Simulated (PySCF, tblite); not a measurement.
# C₃H₆SSe+ (doublet): geometry, infrared bands and EPR parameters

Aim: predict the infrared bands and EPR parameters of C₃H₆SSe+ (doublet) (`CC(=S)C[SeH+]`).

Programs: tblite 0.8.0 and PySCF 2.14.0, with density-fitted response routines of our own. Each step states its level of theory. These are calculated values for one molecule in the gas phase, unless marked as measured. Atoms are numbered from 0 throughout.

## 1. Starting geometry

11 atoms, charge 1, multiplicity 2; geometry from: force field or distance geometry start.

Bonds of the start (Å): C0–C1 1.47, C1–S2 1.47, C1–C3 1.51, C3–Se4 1.94, C0–H5 1.10, C0–H6 1.12, C0–H7 1.11, C3–H8 1.08, C3–H9 1.11, Se4–H10 1.52.

## 2. Optimising the geometry with GFN2-xTB

Job settings and geometry (Å):

```
{"job": {"kind": "relax", "xc": "GFN2-xTB", "basis": "xTB"}, "charge": 1, "multiplicity": 2}
C     -1.621300     0.351000     0.056800
C     -0.227900     0.084300     0.429700
S      0.275600     0.371300     1.779600
C      0.717000    -0.508900    -0.586400
Se     2.414600    -0.704500     0.333900
H     -1.832200    -0.199100    -0.868500
H     -1.788000     1.450800    -0.105500
H     -2.265100     0.058400     0.911600
H      0.758200     0.071600    -1.491200
H      0.305900    -1.524500    -0.774600
H      3.268600     0.552200     0.288600
```

Launch:

```console
$ OMP_NUM_THREADS=1 python probes_run.py task.json out
```

The driver reads the jobs from task.json and runs them one after another.

Output:

```text
step      E/eV     max force
  0    -418.20437   10.556
  1    -418.73735    5.001
  2    -418.99517    2.520
  3    -419.10610    1.284
  4    -419.13927    0.710
  5    -419.19678    0.402
  6    -419.20916    0.354
  7    -419.22712    0.330
  8    -419.23675    0.272
  9    -419.24441    0.256
 10    -419.25198    0.311
 11    -419.26142    0.285
 12    -419.26846    0.228
 13    -419.27212    0.159
 14    -419.27413    0.145
 15    -419.27594    0.118
 16    -419.27754    0.093
 17    -419.27849    0.069
 18    -419.27894    0.063
 19    -419.27918    0.043
 20    -419.27933    0.034
 21    -419.27942    0.027
 22    -419.27950    0.027
 23    -419.27957    0.033
 24    -419.27965    0.033
 25    -419.27974    0.034
 26    -419.27986    0.037
 27    -419.28000    0.037
 28    -419.28015    0.043
 29    -419.28032    0.041
 30    -419.28054    0.046
 31    -419.28084    0.054
 32    -419.28114    0.044
 33    -419.28140    0.045
 34    -419.28164    0.041
 35    -419.28189    0.046
 36    -419.28217    0.052
 37    -419.28245    0.044
 38    -419.28268    0.036
 39    -419.28287    0.036
 40    -419.28304    0.039
 41    -419.28320    0.033
 42    -419.28331    0.037
 43    -419.28340    0.031
 44    -419.28348    0.021
 45    -419.28354    0.020
 46    -419.28357    0.015
 47    -419.28359    0.012
 48    -419.28362    0.013
 49    -419.28365    0.017
 50    -419.28369    0.020
 51    -419.28375    0.022
 52    -419.28382    0.028
 53    -419.28391    0.029
 54    -419.28406    0.038
 55    -419.28424    0.044
 56    -419.28442    0.039
 57    -419.28460    0.043
 58    -419.28477    0.041
 59    -419.28497    0.034
 60    -419.28518    0.033
 61    -419.28539    0.038
 62    -419.28560    0.043
 63    -419.28564    0.067
 64    -419.28603    0.054
 65    -419.28632    0.038
 66    -419.28677    0.043
 67    -419.28711    0.044
 68    -419.28743    0.055
 69    -419.28781    0.057
 70    -419.28831    0.088
 71    -419.28892    0.134
 72    -419.28709    0.260
 73    -419.28989    0.071
 74    -419.29027    0.048
 75    -419.29072    0.061
 76    -419.29085    0.028
 77    -419.29094    0.025
 78    -419.29126    0.028
 79    -419.29144    0.036
 80    -419.29170    0.031
 81    -419.29190    0.062
 82    -419.29215    0.046
 83    -419.29233    0.052
 84    -419.29256    0.041
 85    -419.29265    0.020
 86    -419.29274    0.025
 87    -419.29281    0.016
 88    -419.29286    0.014
 89    -419.29287    0.009
```

The steps of the relaxation: (not every step is listed)

| step | energy from step 0 (eV) | largest force (eV/Å) |
| --- | --- | --- |
| 0 | 0.0000 | 10.5558 |
| 1 | -0.5330 | 5.0009 |
| 2 | -0.7908 | 2.5196 |
| 3 | -0.9017 | 1.2838 |
| 4 | -0.9349 | 0.7096 |
| 5 | -0.9924 | 0.4018 |
| 6 | -1.0048 | 0.3544 |
| 7 | -1.0228 | 0.3301 |
| 8 | -1.0324 | 0.2718 |
| 15 | -1.0716 | 0.1182 |
| 22 | -1.0751 | 0.0273 |
| 29 | -1.0760 | 0.0405 |
| 36 | -1.0778 | 0.0525 |
| 43 | -1.0790 | 0.0306 |
| 50 | -1.0793 | 0.0200 |
| 57 | -1.0802 | 0.0432 |
| 64 | -1.0817 | 0.0538 |
| 71 | -1.0846 | 0.1344 |
| 78 | -1.0869 | 0.0279 |
| 84 | -1.0882 | 0.0412 |
| 85 | -1.0883 | 0.0197 |
| 86 | -1.0884 | 0.0248 |
| 87 | -1.0884 | 0.0164 |
| 88 | -1.0885 | 0.0137 |
| 89 | -1.0885 | 0.0088 |

Distances of close pairs at the start and the end, largest changes first:

| bond | before (Å) | after (Å) | change (Å) |
| --- | --- | --- | --- |
| C1–S2 | 1.469 | 1.642 | +0.173 |
| Se4–H10 | 1.520 | 1.455 | -0.065 |
| C3–Se4 | 1.941 | 1.993 | +0.052 |
| C0–H6 | 1.124 | 1.093 | -0.031 |
| C1–C3 | 1.509 | 1.484 | -0.025 |
| C0–H7 | 1.109 | 1.087 | -0.022 |
| C3–H8 | 1.076 | 1.094 | +0.018 |
| C3–H9 | 1.112 | 1.096 | -0.016 |

The end geometry stands in the next job.

## 3. Harmonic vibrations with GFN2-xTB

Job settings and geometry (Å):

```
{"job": {"kind": "ir", "xc": "GFN2-xTB", "basis": "xTB"}, "charge": 1, "multiplicity": 2}
C     -1.607838     0.345519     0.075508
C     -0.227290     0.001460     0.433863
S      0.354084     0.077110     1.967960
C      0.739316    -0.450424    -0.597939
Se     2.465191    -0.772697     0.345398
H     -2.090563    -0.486895    -0.441142
H     -1.619700     1.180717    -0.629264
H     -2.194707     0.613674     0.950641
H      0.872361     0.269930    -1.410020
H      0.423537    -1.394789    -1.055061
H      2.891033     0.619067     0.334093
```

Output:

```text
mode    cm-1     km/mol
  1      47.1      1.80
  2      90.8      3.45
  3     197.3      0.64
  4     276.2      0.47
  5     320.0     13.94
  6     383.6      0.92
  7     387.2      4.50
  8     603.2      2.33
  9     654.1      6.67
 10     751.2      0.06
 11     786.6     25.71
 12     925.5     18.58
 13     951.6      1.04
 14    1039.9      3.83
 15    1125.8     26.89
 16    1218.0     71.83
 17    1257.6     86.24
 18    1346.1     47.92
 19    1361.5     69.55
 20    1399.2     23.77
 21    1428.1     33.42
 22    2022.2    184.27
 23    2927.7      7.68
 24    2949.9      8.91
 25    2970.6      8.22
 26    2997.4     23.63
 27    3057.0      9.39
```

The strongest bands and the atoms that carry them (share of the mass-weighted mode):

| cm⁻¹ | km/mol | atoms |
| --- | --- | --- |
| 787 | 25.7 | H10 33 %, C3 26 %, H8 14 %, H9 14 % |
| 1126 | 26.9 | H9 38 %, H8 23 %, C3 14 %, C1 13 % |
| 1218 | 71.8 | C1 61 %, C3 11 % |
| 1258 | 86.2 | C1 55 %, C0 13 %, C3 12 % |
| 1346 | 47.9 | H9 27 %, H8 26 %, H5 18 %, H6 18 % |
| 1362 | 69.5 | H5 22 %, H6 22 %, H9 19 %, H8 19 % |
| 1428 | 33.4 | H7 34 %, H5 28 %, H6 23 %, C0 11 % |
| 2022 | 184.3 | H10 99 % |

## 4. g tensor and hyperfine couplings: B3LYP/def2-TZVP-core+pcH-1

Same as in step 3 but for these lines:

```diff
@@ -1,2 +1,2 @@
-{"job": {"kind": "ir", "xc": "GFN2-xTB", "basis": "xTB"}, "charge": 1, "multiplicity": 2}
+{"job": {"kind": "epr", "basis": "pcH-1"}, "charge": 1, "multiplicity": 2}
 C     -1.607838     0.345519     0.075508
```

With the program's defaults for keys left out, this is: UKS B3LYP, def2-TZVP-core on Se, pcH-1 on C H S, non-relativistic, mean-field spin-orbit, GIAO.

Output:

```text
UKS, coarse grid
  cycle   1  E = -2917.36773657  |g| = 1.48e+00
  cycle   2  E = -2917.31404256  |g| = 7.45e-01
  cycle   3  E = -2917.31291473  |g| = 5.32e-01
  cycle   4  E = -2917.41234950  |g| = 2.03e-01
  cycle   5  E = -2917.43589730  |g| = 3.24e-02
  cycle   6  E = -2917.43626971  |g| = 1.89e-02
  cycle   7  E = -2917.43649324  |g| = 4.75e-03
  cycle   8  E = -2917.43650481  |g| = 1.11e-03
  cycle   9  E = -2917.43650729  |g| = 5.41e-04
UKS, final grid
  cycle   1  E = -2917.43655026  |g| = 4.02e-04
  cycle   2  E = -2917.43655047  |g| = 5.17e-04
  cycle   3  E = -2917.43655062  |g| = 2.06e-04
  cycle   4  E = -2917.43655070  |g| = 1.55e-04
  cycle   5  E = -2917.43655077  |g| = 6.89e-05
  cycle   6  E = -2917.43655078  |g| = 2.91e-05
E = -2917.43655078 Eh   <S^2> = 0.7560 (exact 0.7500)
g shifts (ppm)      1          2          3
  rmc          -285       -285       -285
  gc              6         49         43
  oz_so        -496       5511      22748
  total        -773       5276      22507
hyperfine (MHz)  atom isotope    a_iso     a_fc   dipolar eigenvalues
    0   13C      11.41      11.31     -1.79     -1.10      2.89
    1   13C       4.06       3.93     -8.05      3.35      4.71
    2   33S      37.41      39.00    -62.05    -49.71    111.77
    3   13C      28.15      28.60     -1.59     -0.97      2.56
    4  77Se      91.35     118.96   -248.56   -238.03    486.59
    5    1H       0.04       0.03     -1.08     -0.80      1.88
    6    1H      -3.94      -3.95     -1.08     -0.91      1.99
    7    1H       6.70       6.73     -3.24     -1.09      4.33
    8    1H      -5.91      -5.83     -3.43     -0.39      3.82
    9    1H      -6.53      -6.48     -3.31     -0.45      3.77
   10    1H     -20.78     -21.14     -9.76      1.38      8.38
```

Wall time 1.8 min (1 thread of Arm Neoverse V1, shared host); peak memory 1 GiB.

Principal g values 2.00155, 2.00760, 2.02483; g(iso) = 2.01132, against 2.00232 for a free electron.

Hyperfine couplings; where a row names several nuclei, a(iso) is their mean (it holds for fast rotation or exchange) and the dipolar term the largest among them:

| nuclei | isotope | a(iso) (MHz) | a(iso) (G, at g = 2.0023) | largest dipolar term (MHz) |
| --- | --- | --- | --- | --- |
| Se4 | 77Se | 91.3 | 32.6 | 486.6 |
| S2 | 33S | 37.4 | 13.3 | 111.8 |
| C3 | 13C | 28.1 | 10.0 | 2.6 |
| H10 | 1H | -20.8 | -7.4 | -9.8 |
| C0 | 13C | 11.4 | 4.1 | 2.9 |
| H8, H9 | 1H | -6.2 | -2.2 | 3.8 |
| C1 | 13C | 4.1 | 1.4 | -8.1 |
| H5, H6, H7 | 1H | 0.9 | 0.3 | 4.3 |

Mulliken spin populations:

| atom | value (e) |
| --- | --- |
| C0 | 0.01 |
| C1 | -0.05 |
| S2 | 0.56 |
| C3 | 0.01 |
| Se4 | 0.49 |
| H5 | 0.00 |
| H6 | 0.00 |
| H7 | 0.00 |
| H8 | 0.00 |
| H9 | 0.00 |
| H10 | -0.01 |

In first order the couplings over 0.8 MHz of 1H give 24 distinct lines over 12.9 G, if the averaged nuclei exchange fast; the same motion can average rows kept apart here too.

The fields below are evaluated on a grid from the run's orbitals.

ELF in a plane through or near 4 of the atoms.

Values, 10 rows by 14 columns:
```
0.00 0.00 0.00 0.00 0.00 0.00 0.00 0.00 0.00 0.00 0.00 0.00 0.00 0.00
0.00 0.00 0.00 0.00 0.00 0.09 0.39 0.52 0.27 0.01 0.00 0.00 0.00 0.00
0.00 0.00 0.00 0.01 0.05 0.64 0.86 0.92 0.63 0.02 0.01 0.00 0.00 0.00
0.00 0.00 0.06 0.30 0.29 0.50 0.54 0.67 0.09 0.58 0.99 0.69 0.00 0.00
0.00 0.02 0.32 0.63 0.48 0.23 0.45 0.37 0.73 0.86 0.98 0.62 0.00 0.00
0.00 0.09 0.66 0.64 0.42 0.79 0.57 0.73 0.60 0.34 0.39 0.03 0.00 0.00
0.00 0.04 0.59 0.69 0.24 0.55 0.70 0.22 0.09 0.56 0.40 0.03 0.00 0.00
0.00 0.00 0.02 0.03 0.01 0.07 0.15 0.05 0.00 0.02 0.01 0.00 0.00 0.00
0.00 0.00 0.00 0.00 0.00 0.00 0.01 0.00 0.00 0.00 0.00 0.00 0.00 0.00
0.00 0.00 0.00 0.00 0.00 0.00 0.00 0.00 0.00 0.00 0.00 0.00 0.00 0.00
```
The map spans 10.7 Å across and 9.0 Å up, centred on the molecule. Atoms in the plane (x, y in Å): C0 (1.6, 0.1), C1 (0.2, 0.4), C3 (-0.8, -0.7), H7 (2.3, 1.0).

log10 of the density (e/Å³) in the same plane.

Values, 10 rows by 14 columns:
```
-4.0 -4.0 -4.0 -4.0 -4.0 -3.8 -3.3 -3.2 -3.7 -4.0 -4.0 -4.0 -4.0 -4.0
-4.0 -4.0 -4.0 -3.9 -2.9 -2.1 -1.5 -1.5 -2.1 -3.0 -4.0 -4.0 -4.0 -4.0
-4.0 -4.0 -3.2 -2.6 -1.9 -1.1 -0.3 -0.3 -1.3 -2.2 -2.8 -3.5 -4.0 -4.0
-4.0 -3.1 -1.9 -1.1 -1.0 -0.7  0.0  0.0 -1.0 -0.9 -1.0 -2.0 -3.6 -4.0
-3.6 -2.4 -1.0 -0.1 -0.1 -0.7 -0.3  0.3 -0.1  0.2 -0.2 -1.6 -3.2 -4.0
-3.4 -2.3 -1.0 -0.2 -0.1 -0.1  0.2  0.0 -0.1  0.3 -0.7 -1.9 -3.4 -4.0
-3.7 -2.7 -1.7 -1.2 -1.0 -0.3  0.1 -0.8 -1.2 -0.8 -1.3 -2.4 -3.8 -4.0
-4.0 -3.7 -2.9 -2.6 -2.3 -1.7 -1.4 -1.9 -2.5 -2.5 -2.8 -3.5 -4.0 -4.0
-4.0 -4.0 -4.0 -3.9 -3.5 -3.0 -2.8 -3.1 -3.8 -4.0 -4.0 -4.0 -4.0 -4.0
-4.0 -4.0 -4.0 -4.0 -4.0 -4.0 -4.0 -4.0 -4.0 -4.0 -4.0 -4.0 -4.0 -4.0
```
The map spans 10.7 Å across and 9.0 Å up, centred on the molecule. Atoms in the plane (x, y in Å): C0 (1.6, 0.1), C1 (0.2, 0.4), C3 (-0.8, -0.7), H7 (2.3, 1.0).

On the surface of density 0.002 e/bohr³ the electrostatic potential runs from 3.94 V near S2 to 5.78 V near H9.

The spin density lies nearest to S2 47 %; Se4 40 %.

## 5. Outcome

| quantity | value |
| --- | --- |
| strongest single infrared mode (GFN2-xTB) | 2022 cm⁻¹, 184 km/mol |
| zero-point energy (GFN2-xTB) | 47.9 kcal/mol |
| g(iso) (B3LYP) | 2.01132 |
| ⟨S²⟩ | 0.756 (exact 0.75) |
| largest a(iso) (averaged by class) | 77Se on Se4, 91.3 MHz |

Over 89 steps the energy fell by 1.089 eV; of the close pairs, C1–S2 changed most, 1.469 to 1.642 Å. No mode is imaginary among the 27: a minimum at this level. The strongest single mode, at 2022 cm⁻¹, moves mainly H10. GFN2-xTB is a fitted tight-binding method: band positions and strengths are rough. Its intensities can rank the bands wrongly. The largest spin populations lie on S2 (0.56 e), Se4 (0.49 e). The isotropic g lies 9.0 ppt above the free-electron value. The hyperfine terms hold no scalar relativity, which the heavier nuclei need.
